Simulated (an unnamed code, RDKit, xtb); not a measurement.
**Isomers of C4H3N3O2, a sample narrowed down**

A sample of isomers of C4H3N3O2 is drawn. Aim: find which of them has the lowest free energy at 298.15 K, then its properties. The sample is small against all isomers, and the most stable one of this formula need not be in it.

Plan: many cheap relaxations first (GFN2-xTB), then density-functional screening, relaxation at PBE0-D3(BJ)/def2-SVP, vibrations (at GFN2-xTB) and a final energy. The numbers are computed, not measured.

## 1. Candidates

Isomers were taken from a list of plausible structures; this is a sample, not all of them. That gives 4 candidates.

```csv
label,SMILES,spin
c133,COc1nnoc1C#N,singlet
c221,O=COc1cnncn1,singlet
c284,COc1nc(C#N)no1,singlet
c495,O=CC(=O)c1nc[nH]n1,singlet
```

Candidates are built by distance geometry, with a force field where one applies, in up to four conformers (letters a to d).

## 2. Search with GFN2-xTB

All 6 starts are relaxed the same way. One of them, c133a (taken from a list of plausible isomers, embedded by distance geometry and MMFF94), in full:

start.xyz reads:

```xyz
12
c133a
C     -1.974808     1.389439     0.094695
C     -0.547904     0.431931    -1.415983
C     -0.097281    -0.522878    -2.317887
C     -0.591769    -1.699957    -2.849322
N      0.390216     1.396520    -1.267923
N      1.445356     1.122019    -2.068293
N     -1.000316    -2.722022    -3.268545
O     -1.750876     0.320574    -0.788572
O      1.156820    -0.096249    -2.713472
H     -1.173364     1.420027     0.884291
H     -2.923307     1.255054     0.560676
H     -1.968063     2.304787    -0.451160
```

The run is started by

```
$ xtb start.xyz --gfn 2 --opt
```

Standard output, cut to the lines that bear on the results:

```text
* xtb version 6.7.1
[...]
          :  # basis functions                  39          :
[...]
          :  # electrons                        46          :
[...]
          :  Hamiltonian                  GFN2-xTB          :
[...]
          :  net charge                          0          :
          :  unpaired electrons                  0          :
[...]
   *** convergence criteria satisfied after 12 iterations ***
[...]
   *** GEOMETRY OPTIMIZATION CONVERGED AFTER 9 ITERATIONS ***
[...]
   *** convergence criteria satisfied after 3 iterations ***
[...]
         ::                     SUMMARY                     ::
         :::::::::::::::::::::::::::::::::::::::::::::::::::::
         :: total energy             -26.888285231060 Eh    ::
         :: gradient norm              0.000707622826 Eh/a0 ::
         :: HOMO-LUMO gap              3.088701238436 eV    ::
         ::.................................................::
         :: SCC energy               -27.190319923795 Eh    ::
         :: -> isotropic ES            0.027531304626 Eh    ::
         :: -> anisotropic ES          0.008804898637 Eh    ::
         :: -> anisotropic XC          0.027542546081 Eh    ::
         :: -> dispersion             -0.008679163055 Eh    ::
         :: repulsion energy           0.302034692735 Eh    ::
         :: add. restraining           0.000000000000 Eh    ::
         :: total charge               0.000000000000 e     ::
         :::::::::::::::::::::::::::::::::::::::::::::::::::::
[...]
        23        2.0000           -0.4353843             -11.8474 (HOMO)
        24                         -0.3218766              -8.7587 (LUMO)
[...]
     #   Z          covCN         q      C6AA      α(0)
     1   6          3.667     0.027    20.375     6.473
     2   6          2.942     0.214    23.482     7.948
     3   6          2.989     0.101    25.754     8.325
     4   6          1.893     0.115    28.286     8.590
     5   7          1.985    -0.175    25.563     7.498
     6   7          2.131     0.020    21.387     6.862
     7   7          0.911    -0.178    24.850     7.210
     8   8          1.704    -0.238    17.947     5.720
     9   8          1.809    -0.104    15.871     5.380
    10   1          0.924     0.068     2.105     2.269
    11   1          0.925     0.081     1.969     2.194
    12   1          0.924     0.068     2.104     2.268
[...]
     #   Z sym  total        # sym  WBO       # sym  WBO       # sym  WBO
 ---------------------------------------------------------------------------
     1   6      3.913 --    11      0.980    10      0.977    12      0.977
                             8      0.950
     2   6      3.944 --     3      1.346     5      1.264     8      1.141
     3   6      3.917 --     2      1.346     9      1.125     4      1.113
                             6      0.174
     4   6      3.959 --     7      2.792     3      1.113
     5   7      3.088 --     6      1.566     2      1.264     9      0.140
     6   7      3.011 --     5      1.566     9      1.141     3      0.174
     7   7      3.019 --     4      2.792
     8   8      2.300 --     2      1.141     1      0.950
     9   8      2.502 --     6      1.141     3      1.125     5      0.140
    10   1      0.994 --     1      0.977
    11   1      0.993 --     1      0.980
[...]
molecular dipole:
                 x           y           z       tot (Debye)
 q only:       -0.504       0.790       0.836
   full:       -0.546       0.881       0.920       3.524
molecular quadrupole (traceless):
[...]
          | TOTAL ENERGY              -26.888285231060 Eh   |
          | GRADIENT NORM               0.000707622826 Eh/α |
          | HOMO-LUMO GAP               3.088701238436 eV   |
           -------------------------------------------------
[...]
```

## 3. Distinct minima at GFN2-xTB

6 of the 6 relaxations converged. 6 distinct structures remain:

```csv
label,start,SMILES after,spin,energy (kcal/mol)
c221a,drawn,O=COc1cnncn1,singlet,0.0
c495b,drawn,O=CC(=O)c1nc[nH]n1,singlet,11.6
c495a,drawn,O=CC(=O)c1nc[nH]n1,singlet,11.9
c284a,drawn,COc1nc(C#N)no1,singlet,13.9
c284b,drawn,COc1nc(C#N)no1,singlet,14.9
c133a,drawn,COc1nnoc1C#N,singlet,34.1
```

## 4. Second filter: single points

A choice of the minima (the low ones first, few conformers of a pattern, up to a cap) and the lowest that fell apart get a single point at r2SCAN-D4/def2-SVP on the tight-binding geometry, and one at HF/STO-3G for comparison. The lowest singlets are also tried as triplets at the same geometry (label ending in t). The first, c221a:

input.yaml reads:

```yaml
basis:
  gaussian:
    orbitals: def2-SVP
crystal:
  periodic: [false, false, false]
  atoms:
    - {symbol: C, position_ang: [-1.595065, 1.131171, -0.692780]}
    - {symbol: C, position_ang: [0.387873, -0.198596, -0.610251]}
    - {symbol: C, position_ang: [-0.188427, -1.453803, -0.352217]}
    - {symbol: C, position_ang: [2.375872, -1.233315, -0.733356]}
    - {symbol: N, position_ang: [0.580559, -2.523223, -0.309266]}
    - {symbol: N, position_ang: [1.862760, -2.422465, -0.502354]}
    - {symbol: "N", position_ang: [1.691663, -0.097889, -0.797150]}
    - {symbol: O, position_ang: [-2.414959, 0.268686, -0.675384]}
    - {symbol: O, position_ang: [-0.264317, 1.001761, -0.675021]}
    - {symbol: H, position_ang: [-1.814528, 2.209978, -0.739160]}
    - {symbol: H, position_ang: [-1.242270, -1.608629, -0.184802]}
    - {symbol: H, position_ang: [3.444407, -1.170558, -0.883556]}
total_charge: 0
magnetization:
  spin_polarized: false
  initial_magnetization: 0
hamiltonian:
  xc: r2scan
  dispersion: d4
scf:
  lower_state_search: "off"
```

The run is started by

```
$ dft run input.yaml --threads 4 --pin off --max-ram 7830MiB --events-out events.jsonl --progress --plain --runs-dir runs
```

Standard output, cut to the lines that bear on the results:

```text
Warning: RAYON_NUM_THREADS=4 ignored (pool sized by the plan → 4); use --threads N
Functional definition: r2SCAN
  name "r2SCAN"
[...]
1608 factors; their error is unknown
[...]
mean field -12742.55638008 eV, -468.2803097530 hartree, gradient 3.2e-6 eV, S^2 0.000000; 0 other end points of the search recorded, 0 dependent functions left out
reference -12742.55638808 eV, -468.2803100471 hartree; 32, 32 occupied and 109, 109 virtual orbitals, 1608 factors
Total energy: -12742.64364949 eV, -468.2835168447 hartree
Checks for a lower state left out: stability, starts, cluster_reference, orbital_swaps, neighbouring_geometries, increment
```

Wall time 2.1 s (4 threads of Arm Neoverse V1, shared host); peak memory 0.19 GiB.

Relative energies in kcal/mol, each column from its lowest structure that stays in one piece:

```csv
label,SMILES,spin,GFN2-xTB,HF/STO-3G,r2SCAN-D4/def2-SVP
c495b,O=CC(=O)c1nc[nH]n1,singlet,11.6,24.7,0.0
c495a,O=CC(=O)c1nc[nH]n1,singlet,11.9,24.9,0.7
c221a,O=COc1cnncn1,singlet,0.0,26.6,5.3
c284a,COc1nc(C#N)no1,singlet,13.9,0.0,24.5
c284b,COc1nc(C#N)no1,singlet,14.9,2.5,26.8
c495bt,O=CC(=O)c1nc[nH]n1,triplet,–,–,37.7
c221at,O=COc1cnncn1,triplet,–,–,56.2
```

## 5. Refinement at PBE0-D3(BJ)/def2-SVP

3 candidates are relaxed at PBE0-D3(BJ)/def2-SVP (chosen among the lowest in one piece, one conformer a pattern). The first, c495b:

input.yaml reads:

```yaml
crystal:
  periodic: [false, false, false]
  atoms:
    - {symbol: C, position_ang: [-0.980702, 1.372386, -1.518999]}
    - {symbol: C, position_ang: [-0.817214, 0.539082, -0.247218]}
    - {symbol: C, position_ang: [0.153500, -0.557539, -0.292447]}
    - {symbol: C, position_ang: [1.308729, -2.194836, 0.329962]}
    - {symbol: N, position_ang: [0.405835, -1.369183, 0.771137]}
    - {symbol: N, position_ang: [1.602630, -1.902838, -0.960326]}
    - {symbol: N, position_ang: [0.876309, -0.871759, -1.356390]}
    - {symbol: O, position_ang: [-0.408211, 1.211526, -2.554833]}
    - {symbol: O, position_ang: [-1.480723, 0.809855, 0.725581]}
    - {symbol: H, position_ang: [-1.724673, 2.176949, -1.362353]}
    - {symbol: H, position_ang: [1.760065, -2.988266, 0.888350]}
    - {symbol: H, position_ang: [2.252391, -2.342350, -1.595511]}
basis:
  gaussian: {orbitals: def2-SVP}
hamiltonian: {xc: pbe0, dispersion: d3bj}
scf: {lower_state_search: off}
relax: {f_tol: 0.006}
```

The run is started by

```
$ dft run input.yaml --threads 4 --pin off --max-ram 7830MiB --events-out events.jsonl --progress --plain --runs-dir runs
```

Standard output, cut to the lines that bear on the results:

```text
Warning: RAYON_NUM_THREADS=4 ignored (pool sized by the plan → 4); use --threads N
[...]
Functional definition: PBE0
  name "PBE0"
[...]
1606 factors; integrals over basis functions are off by at most 2.3e-4 eV
[...]
mean field -12735.55252892 eV, -468.0229229704 hartree, gradient 2.6e-6 eV, S^2 0.000000; 0 other end points of the search recorded, 0 dependent functions left out
[...]
reference -12735.55255057 eV, -468.0229237658 hartree; 32, 32 occupied and 109, 109 virtual orbitals, 1606 factors
relax step   1: F+E_penalty+E_count = -12735.81478772 eV  Δ(F+E_penalty+E_count) = +0.000e0 eV  max|allowed force component| = 8.754e-1 eV/Å  Δτ_max = 0.0000 Å  (19 SCF iters, accepted)
[...]
relax step   6: F+E_penalty+E_count = -12735.88115124 eV  Δ(F+E_penalty+E_count) = -4.509e-5 eV  max|allowed force component| = 2.182e-2 eV/Å  Δτ_max = 0.0062 Å  (18 SCF iters, accepted)
[...]
Atom 3 at     1.305079    -2.206934     0.352203 Å, force     0.001453    -0.001785     0.000060 eV/Å
Atom 4 at     0.397766    -1.364698     0.771964 Å, force    -0.000539     0.001899    -0.001768 eV/Å
Atom 5 at     1.617052    -1.929837    -0.936889 Å, force    -0.001278     0.000632     0.003108 eV/Å
Atom 6 at     0.915488    -0.899227    -1.378251 Å, force    -0.000262     0.000172    -0.000437 eV/Å
Atom 7 at    -0.478309     1.317910    -2.593734 Å, force     0.000498    -0.000373     0.000040 eV/Å
Atom 8 at    -1.439616     0.803305     0.685657 Å, force     0.000691     0.000846    -0.002287 eV/Å
Atom 9 at    -1.788954     2.196080    -1.298908 Å, force    -0.000415     0.000200    -0.000114 eV/Å
Atom 10 at     1.762937    -3.017145     0.918943 Å, force    -0.000779     0.000399    -0.000348 eV/Å
Atom 11 at     2.279487    -2.393529    -1.548953 Å, force     0.002123    -0.001246    -0.002269 eV/Å
Dipole moment:     0.662110    -0.691594    -0.149599 e Å
Checks for a lower state left out: stability, starts, cluster_reference, orbital_swaps, neighbouring_geometries, increment
```

Run time: 16 s. Hardware: 4 threads of Arm Neoverse V1, shared host; peak memory 0.37 GiB.

Energy change by step (eV): 0.0000, -0.0604, -0.0647, -0.0643, -0.0663, -0.0664, -0.0664.

After the run. Bond lengths: C1–C2 1.534 Å, C2–C3 1.479 Å, C3–N5 1.361 Å, C4–N5 1.307 Å, C4–N6 1.355 Å, C3–N7 1.328 Å, N6–N7 1.323 Å, C1–O8 1.196 Å, C2–O9 1.207 Å, C1–H10 1.120 Å, C4–H11 1.090 Å, N6–H12 1.014 Å. Some angles: C1–C2–C3 121.2°, C1–C2–O9 116.6°, C3–C2–O9 122.2°, C2–C1–O8 126.9°, C2–C3–N5 121.8°, C2–C3–N7 123.8°, N5–C3–N7 114.4°, C3–N5–C4 103.0°, N5–C4–N6 109.5°, C4–N6–N7 110.8°.

## 6. After refinement

```
label     spin  r2SCAN-D4/def2-SVP (kcal/mol)  PBE0-D3(BJ)/def2-SVP, relaxed (kcal/mol)  time
c495b  singlet                            0.0                                       0.0  16 s
c221a  singlet                            5.3                                       6.0  41 s
c284a  singlet                           24.5                                      26.1  19 s
```

c495b: Bond lengths: C1–C2 1.534 Å, C2–C3 1.479 Å, C3–N5 1.361 Å, C4–N5 1.307 Å, C4–N6 1.355 Å, C3–N7 1.328 Å, N6–N7 1.323 Å, C1–O8 1.196 Å, C2–O9 1.207 Å, C1–H10 1.120 Å, C4–H11 1.090 Å, N6–H12 1.014 Å. Some angles: C1–C2–C3 121.2°, C1–C2–O9 116.6°, C3–C2–O9 122.2°, C2–C1–O8 126.9°, C2–C3–N5 121.8°, C2–C3–N7 123.8°, N5–C3–N7 114.4°, C3–N5–C4 103.0°, N5–C4–N6 109.5°, C4–N6–N7 110.8°.

c221a: Bond lengths: C2–C3 1.407 Å, C3–N5 1.326 Å, C4–N6 1.328 Å, N5–N6 1.315 Å, C2–N7 1.312 Å, C4–N7 1.330 Å, C1–O8 1.190 Å, C1–O9 1.352 Å, C2–O9 1.363 Å, C1–H10 1.107 Å, C3–H11 1.089 Å, C4–H12 1.095 Å. Some angles: C2–C3–N5 119.5°, C3–C2–N7 120.6°, C3–C2–O9 126.1°, N7–C2–O9 113.2°, C3–N5–N6 120.3°, C4–N6–N5 117.8°, N6–C4–N7 126.2°, C2–N7–C4 115.6°, O8–C1–O9 127.0°, C1–O9–C2 125.1°. A long bond or contact: C3–C4 2.603 Å.

c284a: Bond lengths: C3–C4 1.431 Å, C2–N5 1.299 Å, C3–N5 1.365 Å, C4–N6 1.157 Å, C3–N7 1.310 Å, C1–O8 1.425 Å, C2–O8 1.297 Å, C2–O9 1.330 Å, N7–O9 1.370 Å, C1–H10 1.099 Å, C1–H11 1.095 Å, C1–H12 1.099 Å. Some angles: C3–C4–N6 179.4°, C4–C3–N5 123.3°, C4–C3–N7 121.3°, N5–C3–N7 115.4°, C2–N5–C3 100.7°, N5–C2–O8 129.7°, N5–C2–O9 114.0°, O8–C2–O9 116.4°, C3–N7–O9 103.0°, C1–O8–C2 116.1°.

(Continued in part 2 of 2.)
